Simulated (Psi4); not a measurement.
**Sb2H4: B3LYP/def2-SVP (core potential)**

Aim: the vertical ionisation energy of Sb2H4 at B3LYP/def2-SVP (core potential), from 2 runs. 

Program for the calculation: Psi4 1.11.

**1. The molecule**

Sb2H4 has 6 atoms, charge 0, and is taken as a singlet. Geometry: a GFN2-xTB relaxation, a rough one for these elements and not checked as a minimum.

Bond lengths: Sb1–Sb2 2.758 Å, Sb1–H3 1.697 Å, Sb1–H4 1.695 Å, Sb2–H5 1.697 Å, Sb2–H6 1.696 Å. Angles: Sb1–Sb2–H5 89.3°, Sb1–Sb2–H6 89.4°, Sb2–Sb1–H3 89.3°, Sb2–Sb1–H4 89.2°, H5–Sb2–H6 87.3°, H3–Sb1–H4 87.3°.

**2. Energy and gradient at B3LYP/def2-SVP (core potential)**

calc.dat

```
memory 1600 mb

molecule m {
  0 1
  Sb
  Sb 1 2.758409
  H 1 1.69684 2 89.30341
  H 1 1.69505 3 87.30627 2 89.26761
  H 2 1.696745 1 89.32316 4 179.17946
  H 2 1.695696 5 87.30135 1 89.44902
  symmetry c1
}

set basis def2-SVP
set reference rks
set puream true
set e_convergence 1e-09
set d_convergence 1e-08
set scf_type pk
set dft_radial_points 99
set dft_spherical_points 590

E, wfn = gradient("b3lyp", return_wfn=True)
```

Launch:

```sh
psi4 -n 1 calc.dat calc.out
```

calc.out, cut to the lines that bear on the results:

```text
[...]
    !!!  WARNING: ECP capability is in beta. Please check occupations closely.  !!!
[...]
  Running in c1 symmetry.
[...]
  Nuclear repulsion =  146.287525372294908
[...]
  Multiplicity = 1
[...]
  Nalpha       = 25
  Nbeta        = 25
[...]
    Number of basis functions: 72
[...]
   @RKS iter   1:  -482.87488251534506   -3.17630e+00   7.03570e-03 ADIIS/DIIS
[...]
   @RKS iter  10:  -483.04935049013113   -1.81899e-12   9.93642e-09 DIIS
[...]
    Orbital Energies [Eh]
    ---------------------
    Doubly Occupied:
       1A     -5.710384     2A     -5.710350     3A     -3.938558
       4A     -3.938519     5A     -3.938441     6A     -3.938176
       7A     -3.934006     8A     -3.933957     9A     -1.299865
      10A     -1.296830    11A     -1.295914    12A     -1.294420
      13A     -1.293957    14A     -1.292115    15A     -1.292084
      16A     -1.290983    17A     -1.289033    18A     -1.288766
      19A     -0.609011    20A     -0.536311    21A     -0.355882
      22A     -0.325070    23A     -0.306075    24A     -0.294593
      25A     -0.238697
[...]
  @RKS Final Energy:  -483.04935049013113
   => Energetics <=
    Nuclear Repulsion Energy =            146.2875253722949083
    One-Electron Energy =               -1134.2982049382437708
    Two-Electron Energy =                 537.7443927875157215
    DFT Exchange-Correlation Energy =     -32.7830637116979915
    Empirical Dispersion Energy =           0.0000000000000000
    VV10 Nonlocal Energy =                  0.0000000000000000
    Total Energy =                       -483.0493504901311326
[...]
 Multipole Moments:
 ------------------------------------------------------------------------------------
     Multipole            Electronic (a.u.)      Nuclear  (a.u.)        Total (a.u.)
 ------------------------------------------------------------------------------------
 L = 1.  Multiply by 2.5417464519 to convert [e a0] to [Debye]
 Dipole X            :          0.0352662           -0.0355384           -0.0002721
 Dipole Y            :          0.0346640           -0.0346537            0.0000104
 Dipole Z            :         -0.0101238            0.0089622           -0.0011615
 Magnitude           :                                                    0.0011930
[...]
  -Total Gradient:
     Atom            X                  Y                   Z
    ------   -----------------  -----------------  -----------------
       1       -0.004867799167     0.004652536771     0.017642267240
       2        0.004273072842    -0.005029701694    -0.017705717497
       3       -0.002509944681    -0.008824334488     0.001603485350
       4        0.009463551485     0.002055002328     0.001610243175
       5       -0.008991463144    -0.001971384755    -0.001635093545
       6        0.002632254108     0.009117574809    -0.001515046289
[...]
```

It took 11 s on 1 thread of Intel Xeon 6975P-C (Granite Rapids), shared host; peak memory 0.85 GiB.

**3. The doublet cation**

h4sb2.xyz

```xyz
6
H4Sb2
Sb     0.342520    -0.714290     1.130240
Sb    -0.331940     0.717660    -1.128840
H      1.807650    -1.148340     0.392500
H     -0.331070    -2.100670     0.424960
H      0.320110     2.112090    -0.415160
H     -1.807270     1.133560    -0.403710
```

job.py

```python
import psi4

psi4.set_memory(1600000000)
psi4.set_num_threads(1)
psi4.set_output_file('psi4.out', False)

with open('h4sb2.xyz') as f:
    atoms = ''.join(f.readlines()[2:])
m = psi4.geometry('1 2\n' + atoms + 'symmetry c1\nno_reorient\nno_com')

options = {'reference': 'uks', 'puream': True, 'e_convergence': 1e-09, 'd_convergence': 1e-08, 'scf_type': 'pk', 'dft_radial_points': 99, 'dft_spherical_points': 590, 'maxiter': 200}
psi4.set_options(options)

result, w = psi4.gradient('b3lyp/def2-SVP', return_wfn=True)
psi4.oeprop(w, 'LOWDIN_CHARGES', 'WIBERG_LOWDIN_INDICES', 'QUADRUPOLE', title='B3LYP')
print('gradient / Eh bohr^-1')
print(result.np.round(6))
print(f'energy = {w.energy():.10f} Eh')
for k, v in sorted(psi4.core.scalar_variables().items()):
    print(f'{k:45s} {v:18.10f}')
```

Launch:

```sh
python job.py
```

psi4.out, cut to the lines that bear on the results:

```text
[...]
  Running in c1 symmetry.
[...]
  Nuclear repulsion =  146.287533675235437
[...]
  Multiplicity = 2
[...]
  Nalpha       = 25
  Nbeta        = 24
[...]
    Number of basis functions: 72
[...]
   @UKS iter   1:  -482.64088312645595   -2.89376e+00   5.44299e-03 ADIIS/DIIS
[...]
   @UKS iter  13:  -482.73160348182984   -1.02318e-12   5.67091e-09 DIIS
[...]
   @S^2 Observed:                7.574422153E-01
[...]
  @UKS Final Energy:  -482.73160348182984
   => Energetics <=
    Nuclear Repulsion Energy =            146.2875336752354372
    One-Electron Energy =               -1123.0098135641792396
    Two-Electron Energy =                 526.5531394194944141
    DFT Exchange-Correlation Energy =     -32.5624630123804337
    Empirical Dispersion Energy =           0.0000000000000000
    VV10 Nonlocal Energy =                  0.0000000000000000
    Total Energy =                       -482.7316034818298363
[...]
  -Total Gradient:
     Atom            X                  Y                   Z
    ------   -----------------  -----------------  -----------------
       1       -0.006170414147     0.012968276168     0.004736696883
       2        0.005753246275    -0.013361381866    -0.004813502905
       3       -0.009741532578     0.001324776804    -0.006855713863
       4        0.005537430395     0.008488564340    -0.006795331620
       5       -0.005324353732    -0.008164260255     0.007045609104
       6        0.009945194224    -0.001256087339     0.006682133297
[...]
 Multipole Moments:
 ------------------------------------------------------------------------------------
     Multipole            Electronic (a.u.)      Nuclear  (a.u.)        Total (a.u.)
 ------------------------------------------------------------------------------------
 L = 1.  Multiply by 2.5417464519 to convert [e a0] to [Debye]
 Dipole X            :         -0.4306832            0.4398527            0.0091694
 Dipole Y            :         -0.1369345            0.1401232            0.0031887
 Dipole Z            :         -0.0576162            0.0581847            0.0005685
 Magnitude           :                                                    0.0097247
 L = 2.  Multiply by 1.3450342976 to convert [e a0^2] to [Debye ang]
 Quadrupole XX       :        -77.9995941           42.7759849          -35.2236092
 Quadrupole XY       :         48.4572841          -49.4916920           -1.0344079
[...]
```

Standard output:

```text
gradient / Eh bohr^-1
[[-0.00617   0.012968  0.004737]
 [ 0.005753 -0.013361 -0.004814]
 [-0.009742  0.001325 -0.006856]
 [ 0.005537  0.008489 -0.006795]
 [-0.005324 -0.008164  0.007046]
 [ 0.009945 -0.001256  0.006682]]
energy = -482.7316034818 Eh
CURRENT ENERGY                                   -482.7316034818
CURRENT REFERENCE ENERGY                         -482.7316034818
DD SOLVATION ENERGY                                 0.0000000000
DFT FUNCTIONAL TOTAL ENERGY                      -482.7316034818
DFT TOTAL ENERGY                                 -482.7316034818
DFT VV10 ENERGY                                     0.0000000000
DFT XC ENERGY                                     -32.5624630124
GRID ELECTRONS ALPHA                               24.9999999225
GRID ELECTRONS BETA                                24.0000000621
GRID ELECTRONS TOTAL                               48.9999999846
NUCLEAR REPULSION ENERGY                          146.2875336752
ONE-ELECTRON ENERGY                             -1123.0098135642
PCM POLARIZATION ENERGY                             0.0000000000
PE ENERGY                                           0.0000000000
SCF ITERATION ENERGY                             -482.7316034818
SCF ITERATIONS                                     13.0000000000
SCF TOTAL ENERGY                                 -482.7316034818
TWO-ELECTRON ENERGY                               526.5531394195
XC GRID RADIAL POINTS                              99.0000000000
XC GRID SPHERICAL POINTS                          590.0000000000
XC GRID TOTAL POINTS                           328104.0000000000
```

Wall time 16 s (1 thread of Intel Xeon 6975P-C (Granite Rapids), shared host); peak memory 0.85 GiB.

**4. What came out**

Level: B3LYP/def2-SVP (core potential).

| quantity | value |
| --- | --- |
| singlet Sb2H4: total energy | -483.04935 Eh |
| singlet Sb2H4: dipole moment | 0.00 D |
| singlet Sb2H4: HOMO energy | -6.50 eV |
| singlet Sb2H4: LUMO energy | -1.06 eV |
| singlet Sb2H4: HOMO–LUMO gap | 5.43 eV |
| singlet Sb2H4: largest force on an atom | 0.972 eV/Å |
| doublet cation: total energy | -482.73160 Eh |
| doublet cation: HOMO energy (highest over α and β) | -12.81 eV |
| doublet cation: LUMO energy (lowest over α and β) | -10.80 eV |
| doublet cation: ⟨S²⟩ | 0.757 |
| doublet cation: largest force on an atom | 0.788 eV/Å |
| vertical ionisation energy (to the doublet cation) | 8.646 eV |

The vertical ionisation energy comes to 8.65 eV (199 kcal/mol). The largest force (singlet Sb2H4) is 0.97 eV/Å: the shape isn't a stationary point for this species at this level. The negative HOMO energy of the first species, 6.50 eV, lies 2.15 eV below that difference.
